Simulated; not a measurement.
**LiHg2: further runs on a relaxed guess**

Aim: for this structure of LiHg2, compute bands, density of states and charges, tighten the relaxation and test it by its phonons.

Method: DFT PBE, scalar-relativistic, plane waves, PAW.

1 further run of the same task is left out (set aside as unsound or not needed).

## Step 1: The system as given

It takes space group P-3m1 (No. 164, trigonal). The conventional cell has a = 4.866 Å, b = 4.866 Å, c = 3.256 Å, α = 90.00°, β = 90.00°, γ = 120.00°. Around Li (site symmetry -3m) lie 6 Hg at 3.04 Å and 2 Li at 3.26 Å. Hg (site symmetry 3m) has 5 Hg at 2.96 to 3.26 Å and 3 Li at 3.04 Å as nearest neighbours.

Structure file:

```
CELL_PARAMETERS angstrom
4.86557 0.00000 0.00000
-2.43279 4.21371 0.00000
0.00000 0.00000 3.25552
ATOMIC_POSITIONS crystal
Li 0.00000 0.00000 0.00000
Hg 0.66667 0.33333 0.64100
Hg 0.33333 0.66667 0.35900
```

It is the end of an earlier relaxation with the same method, from a generated guess; it needn't be the stable form of this composition. At a tolerance of 0.05 Å it has space group P-3m1 (No. 164); it has 22.25 Å³/atom, an uncorrected energy of -0.23 eV/atom over the elements.

## Step 2: Bands, states and charges

input.yaml reads:

```yaml
crystal:
  lattice:
    - [4.8655711136, 2.89e-08, 0.0]
    - [-2.4327855818, 4.2137081738, 0.0]
    - [0.0, 0.0, 3.255518]
  atoms:
    - { symbol: Li, position: [0.0, 0.0, 0.0] }
    - { symbol: Hg, position: [0.6666666667, 0.3333333333, 0.641] }
    - { symbol: Hg, position: [0.3333333333, 0.6666666667, 0.359] }
basis:
  ecutwfc: 420
kpoints:
  mp_grid: { grid: [12, 12, 14] }
  band_path:
    path:
      - [[0.0, 0.0, 0.0], [0.5, 0.0, 0.0], [0.33333333, 0.33333333, 0.0], [0.0, 0.0, 0.0], [0.0, 0.0, 0.5], [0.5, 0.0, 0.5], [0.33333333, 0.33333333, 0.5], [0.0, 0.0, 0.5]]
      - [[0.5, 0.0, 0.5], [0.5, 0.0, 0.0]]
      - [[0.33333333, 0.33333333, 0.5], [0.33333333, 0.33333333, 0.0]]
    npoints: 14
hamiltonian:
  xc: pbe
scf:
  occupations: { method: gaussian, width: 0.1 }
  n_extra_bands: 7
output:
  forces: true
  stress: true
  eigenvalues: true
  populations: true
  dos: { projected: true, de: 0.02, nscf_kmesh: { grid: [15, 15, 17] } }
  bader: true
  write_density: true
  write_potential: true
  elf: true
  volumetric_format: npy
```

Command:

```console
$ dft run input.yaml --threads 1 --pin off --max-ram 3072MiB --backend cpu --events-out ev --progress --plain --runs-dir out
```

Standard output:

```text
Warning: RAYON_NUM_THREADS=1 ignored (pool sized by the plan → 1); use --threads N
scf.n_extra_bands = 7 over 22 filled bands (N_el = 43.0): the run solves 29 bands
Engine: dft, x86_64-unknown-linux-gnu
Pseudopotentials: kind: paw
Pseudopotential: Li, paw, valence charge 3, recommended cutoff 420 eV (normal), Li.paw
Pseudopotential: Hg, paw, valence charge 20, recommended cutoff 420 eV (normal), Hg.paw
Functional definition: PBE
  parameter kappa = 0.804
  parameter beta = 0.06672455060314922
  exchange = pbe_x(kappa = kappa, mu = beta*pi^2/3)
  correlation = pbe_c(beta = beta)
Crystal: 3 atoms, lattice volume = 66.745 Å³
Basis set: ecut = 420 eV, 1289 PW (Γ), exchange–correlation on 72×72×48 points (8 copies of the dense FFT grid, shifted against one another)
Bands: 29, of which v1, the nominal top of the filled ones, is band 22 counted from 1 (21 counted from 0)
Symmetry: 12 space group operations
Space group: P-3m1 (ITA 164), of the structure as read, at distance tolerance 4.1e-5 Å
k-points: 224 of 2016
Non-local potential: Li, projectors of the file, l = 0: 3, l = 1: 2, l = 2: 1
Non-local potential: Hg, projectors of the file, l = 0: 3, l = 1: 2, l = 2: 2, l = 3: 1
PAW form: soft (Blöchl's): semilocal exchange-correlation on the pseudo side does not see the compensation charge
PAW one-centre angular grid: Li, 110 points (default); XC on 64 Gauss nodes
PAW one-centre angular grid: Hg, 590 points (default); XC on 64 Gauss nodes
Initial density: superposition of atomic densities (neutral atoms: chi_scale 0, normalization atom), corrected by the library's trained network
Initial wavefunctions: pseudopotential atomic-orbital guess
Functional: x = pbe(κ = 0.804, μ = 0.2195149727645171), c = pbe(β = 0.06672455060314922)
SCF iter   1: F=—  HF=-27832.273179 eV  |F-HF|=—  |Δ(HF+E_count)|=         —  Δρ=1.20e-3  dr2=1.34e-3  ethr=1.77e-3  ⟨swp⟩=6.2  Hψ=26914  notcnv=0  defer=61
preconditioner: auto → Kerker (q_TF=auto, 2.536 Å⁻¹)  [metal: Δε(μ)=0.042 eV  Ē_g=12.220 eV  σ=0.100 eV  W_gap=0.23  n_scr=20 (ndim 8)  ℏωp=22.7 eV  f_vac=0.000  D(μ)=0.72/eV (n_scr^D=0)]
SCF iter   2: F=—  HF=-27832.274140 eV  |F-HF|=—  |Δ(HF+E_count)|=   9.62e-4  Δρ=7.50e-4  dr2=6.05e-4  ethr=3.11e-6  ⟨swp⟩=2.0  Hψ=10829  notcnv=0  defer=83
SCF iter   3: F=—  HF=-27832.274069 eV  |F-HF|=—  |Δ(HF+E_count)|=   7.17e-5  Δρ=2.18e-4  dr2=5.22e-5  ethr=1.41e-6  ⟨swp⟩=2.0  Hψ=8840  notcnv=0  defer=83
SCF iter   4: F=—  HF=-27832.274074 eV  |F-HF|=—  |Δ(HF+E_count)|=   5.26e-6  Δρ=9.05e-5  dr2=1.18e-5  ethr=1.21e-7  ⟨swp⟩=2.0  Hψ=10302  notcnv=0  defer=83
SCF iter   5: F=—  HF=-27832.274074 eV  |F-HF|=—  |Δ(HF+E_count)|=   2.45e-7  Δρ=3.13e-5  dr2=1.18e-6  ethr=2.73e-8  ⟨swp⟩=2.0  Hψ=6423  notcnv=0  defer=83
SCF iter   6: F=-27832.274074 eV  HF=-27832.274074 eV  |F-HF|=1.44e-8  |Δ(HF+E_count)|=   7.05e-8  Δρ=8.95e-6  dr2=9.88e-8  ethr=2.33e-10  ⟨swp⟩=10.3  Hψ=43914  notcnv=0
SCF 1 converged in 6 iterations: F = -27832.274074 eV  dr2 = 9.88e-8
NSCF: frozen V_eff on 129 k-points
NSCF: frozen V_eff on 395 k-points
SCF converged after 6 iterations
Free energy (F): -27832.274074 eV
Harris-Foulkes:  -27832.274074 eV  (|F-HF|=1.44e-8)
Internal energy: -27832.270436 eV  (E = F + TS)
E sigma→0 (E₀):  -27832.272255 eV
Entropy (-TS):   -0.003638 eV (-1.213 meV/atom)
Fermi energy:    10.986955 eV
--- Per-component energies (eV) ---
  E_band       = -998.936406
  E_kinetic    = 1229.552910
  E_local      = -6230.140069  (includes V_loc(G=0)·N_el)
  E_nonlocal   = 109.539769
  E_hartree    = 2663.802869
  E_xc         = -452.403406
  E_vxc        = -539.496247  (∫ρ·V_xc dr)
  E_paw        = -19909.474426  (= ΣΔE_a)
  E_vpaw       = -895.994580  (= ΣTr[D̂ρ^β])
  E_aug_tail   = 0.001878  (compensation charges beyond the density's cutoff)
  E_ewald      = -5243.149961
  E_smearing   = -0.003638  (= −TS)
  E_closure    = -0.000000  (closes the sum)
  Σ components = -27832.274074   (vs F -27832.274074, Δ=0.00e0)
--- Forces (eV/Å), atoms counted from 1 ---
  atom   1  Li    -0.00000000    -0.00000000    -0.00000000
  atom   2  Hg     0.00000000     0.00000000    -0.00108579
  atom   3  Hg    -0.00000000    -0.00000000     0.00108579
  max |Σ_I F_I| component: 1.85e-17 eV/Å
--- Stress (GPa, compression-positive) ---
        0.001790      -0.000000       0.000000
       -0.000000       0.001790       0.000000
        0.000000       0.000000      -0.030102
  P = ⅓ Tr σ = -0.0088 GPa (-0.088 kbar)
--- Band table (eV; the first three rows and the last of 224) ---
  k-point 0: bands = ["-104.0287", "-104.0262", "-52.4900", "-52.4900", "-52.4534", "-52.4534", "-52.4339", "-52.4300", "-36.0893", "2.7648", "3.4052", "3.6382", "3.6436", "3.6436", "3.8085", "3.8085", "4.5553", "4.5553", "4.6242", "4.6242", "11.3641", "12.7744", "12.7744", "14.1754", "14.1754", "15.5047", "19.1622", "19.5018", "24.9183"]
  k-point 1: bands = ["-104.0287", "-104.0262", "-52.4899", "-52.4899", "-52.4534", "-52.4534", "-52.4346", "-52.4308", "-36.0892", "2.8417", "3.4535", "3.6252", "3.6252", "3.6874", "3.7928", "3.7928", "4.5339", "4.5339", "4.6397", "4.6397", "11.3817", "12.8799", "12.8799", "14.2350", "14.2350", "15.5107", "17.6159", "20.9788", "24.5763"]
  k-point 2: bands = ["-104.0287", "-104.0261", "-52.4896", "-52.4896", "-52.4534", "-52.4534", "-52.4366", "-52.4332", "-36.0888", "3.0435", "3.5768", "3.5768", "3.6012", "3.7411", "3.7411", "3.8474", "4.5050", "4.5050", "4.6599", "4.6599", "11.4225", "13.1822", "13.1822", "14.4145", "14.4145", "15.4850", "16.0390", "22.0983", "23.5437"]
  k-point 223: bands = ["-104.0271", "-104.0271", "-52.4911", "-52.4747", "-52.4747", "-52.4501", "-52.4435", "-52.4435", "-36.0865", "3.3528", "3.3676", "3.3676", "3.4969", "4.0205", "4.0205", "4.1445", "4.8279", "4.9200", "4.9200", "9.1233", "9.1233", "10.8346", "10.8346", "11.1856", "14.8938", "18.9264", "18.9264", "19.4202", "20.1399"]
--- Löwdin populations: 3 sites ---
  site symbol       q [e]
     0     Li      2.8916
     1     Hg     19.6255
     2     Hg     19.6255
  spilling = 0.019940 (of n_electrons = 43.000000)
--- Bader charges: 3 sites ---
  site symbol  charge [e]  shift [e]
     0     Li      0.8697     0.0005
     1     Hg     -0.4349     0.0002
     2     Hg     -0.4349     0.0002
  estimated error of the sums over rays = 2.4e-4 e
```

Wall time 36 s (1 thread of Intel Xeon 6975P-C (Granite Rapids), shared host); peak memory 0.74 GiB.

By site:

```
atom  Löwdin electrons  Bader charge (e)  Bader volume (Å³)
 Li1              2.89             +0.87                4.6
 Hg2             19.63             -0.43               31.1
 Hg3             19.63             -0.43               31.1
```

The Löwdin counts miss 0.86 of the 43 electrons, which the atomic orbitals do not span, so they are no charges.

From bands.tsv, the levels nearest the Fermi level at the path's corners, in eV from the Fermi level:

```tsv
point	band 19	band 20	band 21	band 22	band 23	band 24	band 25	band 26
Γ	-6.36	-6.36	0.38	1.79	1.79	3.19	3.19	4.52
M	-6.19	-5.43	-4.84	-0.76	1.47	7.93	8.54	8.87
K	-6.02	-5.13	-5.13	-2.31	4.95	4.95	7.13	9.38
Γ	-6.36	-6.36	0.38	1.79	1.79	3.19	3.19	4.52
A	-6.25	-3.90	-2.79	4.05	4.16	4.16	4.58	4.85
L	-6.04	-2.52	-1.73	-1.18	0.86	3.09	3.53	4.98
H	-6.07	-1.86	-1.86	-0.15	-0.15	0.20	3.91	7.94
A	-6.25	-3.90	-2.79	4.05	4.16	4.16	4.58	4.85
L	-6.04	-2.52	-1.73	-1.18	0.86	3.09	3.53	4.98
M	-6.19	-5.43	-4.84	-0.76	1.47	7.93	8.54	8.87
H	-6.07	-1.86	-1.86	-0.15	-0.15	0.20	3.91	7.94
K	-6.02	-5.13	-5.13	-2.31	4.95	4.95	7.13	9.38
```

States per cell in windows of 1 eV, from dos.tsv and pdos.tsv (zero at the Fermi level):

| from | to | total | Li 2s | Hg 6s | Hg 5d |
| --- | --- | --- | --- | --- | --- |
| -8 | -7 | 10.27 | 0.11 | 0.71 | 9.42 |
| -7 | -6 | 10.06 | 0.08 | 0.17 | 9.77 |
| -6 | -5 | 0.84 | 0.07 | 0.34 | 0.41 |
| -5 | -4 | 0.70 | 0.08 | 0.46 | 0.13 |
| -4 | -3 | 0.71 | 0.06 | 0.52 | 0.09 |
| -3 | -2 | 0.59 | 0.06 | 0.41 | 0.04 |
| -2 | -1 | 0.87 | 0.19 | 0.47 | 0.04 |
| -1 | 0 | 0.93 | 0.20 | 0.22 | 0.02 |
| 0 | 1 | 0.84 | 0.13 | 0.11 | 0.01 |
| 1 | 2 | 1.09 | 0.18 | 0.14 | 0.01 |
| 2 | 3 | 1.17 | 0.13 | 0.14 | 0.01 |
| 3 | 4 | 1.02 | 0.11 | 0.07 | 0.01 |
| 4 | 5 | 1.52 | 0.20 | 0.07 | 0.01 |
| 5 | 6 | 1.78 | 0.13 | 0.04 | 0.01 |

A further 18 or so states lie below the table's range.

Density in a lattice plane of the grid's cell (edges 4.87 and 3.26 Å, at 0.000 of the third edge), which holds Li.

Values in e/Å³, 8 rows by 12 columns:
```
2.46 0.51 0.05 0.06 0.08 0.10 0.11 0.10 0.08 0.06 0.05 0.51
0.06 0.05 0.05 0.07 0.10 0.15 0.17 0.15 0.10 0.07 0.05 0.05
0.03 0.04 0.05 0.08 0.12 0.19 0.22 0.19 0.13 0.08 0.05 0.04
0.03 0.04 0.05 0.08 0.13 0.21 0.24 0.21 0.13 0.08 0.05 0.04
0.03 0.04 0.05 0.08 0.13 0.19 0.22 0.19 0.12 0.08 0.05 0.04
0.06 0.05 0.05 0.07 0.10 0.15 0.17 0.15 0.10 0.07 0.05 0.05
2.46 0.51 0.05 0.06 0.08 0.10 0.11 0.10 0.08 0.06 0.05 0.51
9.44 2.45 0.07 0.05 0.07 0.08 0.09 0.08 0.07 0.05 0.07 2.45
```
Columns run along the first of these edges and rows up along the second, over one cell in 12 and 8 even steps from the bottom left corner. Atoms in the plane (fractional): Li at (0.00, 0.00).

ELF in the same plane.

Values, 8 rows by 12 columns:
```
0.89 0.39 0.02 0.16 0.19 0.18 0.18 0.18 0.19 0.16 0.02 0.39
0.01 0.02 0.10 0.22 0.23 0.23 0.22 0.23 0.23 0.22 0.10 0.02
0.07 0.11 0.19 0.22 0.22 0.22 0.22 0.22 0.22 0.22 0.19 0.11
0.14 0.17 0.20 0.22 0.21 0.21 0.21 0.21 0.21 0.22 0.20 0.17
0.07 0.11 0.19 0.22 0.22 0.22 0.22 0.22 0.22 0.22 0.19 0.11
0.01 0.02 0.10 0.22 0.23 0.23 0.22 0.23 0.23 0.22 0.10 0.02
0.89 0.39 0.02 0.16 0.19 0.18 0.18 0.18 0.19 0.16 0.02 0.39
1.00 0.92 0.01 0.10 0.15 0.14 0.13 0.14 0.15 0.10 0.01 0.92
```
Columns run along the first of these edges and rows up along the second, over one cell in 12 and 8 even steps from the bottom left corner. Atoms in the plane (fractional): Li at (0.00, 0.00).

Both are smooth fields of the valence electrons: close to the nuclei they are not physical.

## Step 3: Changed: xc pbesol, ecutwfc left out

input.yaml reads:

```yaml
crystal:
  lattice:
    - [4.8655711136, 2.89e-08, 0.0]
    - [-2.4327855818, 4.2137081738, 0.0]
    - [0.0, 0.0, 3.255518]
  atoms:
    - { symbol: Li, position: [0.0, 0.0, 0.0] }
    - { symbol: Hg, position: [0.6666666667, 0.3333333333, 0.641] }
    - { symbol: Hg, position: [0.3333333333, 0.6666666667, 0.359] }
kpoints:
  mp_grid: { grid: [12, 12, 14] }
hamiltonian:
  xc: pbesol
scf:
  occupations: { method: gaussian, width: 0.1 }
output:
  forces: true
  eigenvalues: true
  stress: true
```

Command:

```console
$ dft run input.yaml --threads 1 --pin off --max-ram 3072MiB --backend cpu --events-out ev --progress --plain --runs-dir out
```

Standard output (excerpt; [...] marks lines left out):

```text
Warning: RAYON_NUM_THREADS=1 ignored (pool sized by the plan → 1); use --threads N
[...]
[... 3 set-up lines as earlier in the session ...]
Functional definition: PBEsol
[...]
Crystal: 3 atoms, lattice volume = 66.745 Å³
[...]
Fermi energy:    10.805129 eV
[...]
--- Forces (eV/Å), atoms counted from 1 ---
  atom   1  Li     0.00000000     0.00000000    -0.00000000
  atom   2  Hg    -0.00000000     0.00000000    -0.08741516
  atom   3  Hg     0.00000000    -0.00000000     0.08741516
[...]
--- Stress (GPa, compression-positive) ---
       -2.831618      -0.000000       0.000000
       -0.000000      -2.831618       0.000000
        0.000000       0.000000      -3.079739
  P = ⅓ Tr σ = -2.9143 GPa (-29.143 kbar)
--- Band table (eV; the first three rows and the last of 224) ---
[... band rows left out ...]
[...]
```

Run time: 9 s. Hardware: 1 thread of Intel Xeon 6975P-C (Granite Rapids), shared host; peak memory 0.56 GiB.

```
    run     ending   energy change  pressure (GPa)  gap (eV)  force (eV/Å)  cycles  time
 step 2  converged               -             0.0      0.00          0.00       6  36 s
variant  converged  not comparable            -2.9      0.00          0.09       7   9 s
```

After a change of functional the difference of the totals has no physical meaning; the pressure goes from 0.0 to -2.9 GPa and the largest force goes from 0.00 to 0.09 eV/Å. At this fixed cell a lower pressure means that this functional prefers a smaller volume than the reference.

(Continued in part 2 of 3.)
